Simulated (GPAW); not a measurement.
Crystal: ZnGaP.

```
Zn Ga P
1.0
     4.01594    0.00000    0.00000
    -2.00797    3.47791    0.00000
     0.00000    0.00000    4.40420
Zn Ga P
1 1 1
Cartesian
  0.0000 0.0000 2.2021
  2.0080 1.1593 0.0000
  0.0000 2.3186 2.2021
```

The cell was built by a generator and needn't be a form met in nature.

| Property | Result |
| --- | --- |
| Program | GPAW 26.7.0 |
| Task | relaxation of cell and atoms |
| Functional | PBEsol |
| Potentials or basis | PAW data sets generated in the run's folder for this functional |
| Cutoff | 600 eV |
| Basis | pw |
| k mesh | 8 × 8 × 6 |
| Occupations | fermi-dirac, width 0.05 eV |
| Spin | no spin polarisation |

At the start: pressure -3.3 GPa; volume 20.50 Å³/atom.

Task: Where does the relaxation end?

Result: Over 8 steps the energy falls by 16.4 meV/atom and the volume is 18.96 Å³/atom (-7.5 %); space group P-6m2 (No. 187, to 0.05 Å).

The path:
| step | energy change (eV) | largest force (eV/Å) | pressure (GPa) | volume (Å³) |
| --- | --- | --- | --- | --- |
| 1 | 0.0000 | 0.0000 | -3.27 | 61.51 |
| 2 | -0.0070 | 0.0000 | -2.98 | 61.15 |
| 3 | -0.0384 | 0.0000 | 0.12 | 57.77 |
| 4 | -0.0392 | 0.0000 | -0.04 | 57.88 |
| 5 | -0.0439 | 0.0000 | -0.54 | 58.00 |
| 6 | -0.0475 | 0.0000 | -0.57 | 57.63 |
| 7 | -0.0491 | 0.0000 | -0.23 | 57.08 |
| 8 | -0.0493 | 0.0000 | -0.04 | 56.89 |

Final structure:
```xyz
3
Lattice="3.9591 0.0000 0.0000 -1.9795 3.4287 0.0000 0.0000 0.0000 4.1912" Properties=species:S:1:pos:R:3 pbc="T T T"
Zn    0.0000    0.0000    2.0956
Ga    1.9795    1.1429    0.0000
P     0.0000    2.2858    2.0956
```

Caveat: the data sets keep Ga 3d, Li 1s and Be 1s frozen, and some such compounds lay over 1.5 % in volume off other programs; the real-space grid changes only in steps as the cell moves.

The PBEsol cell relaxation behind this (3 atoms in its input) took 3.9 min (wall time) on one thread of Arm Neoverse V1. The host was shared, so the time is rough.
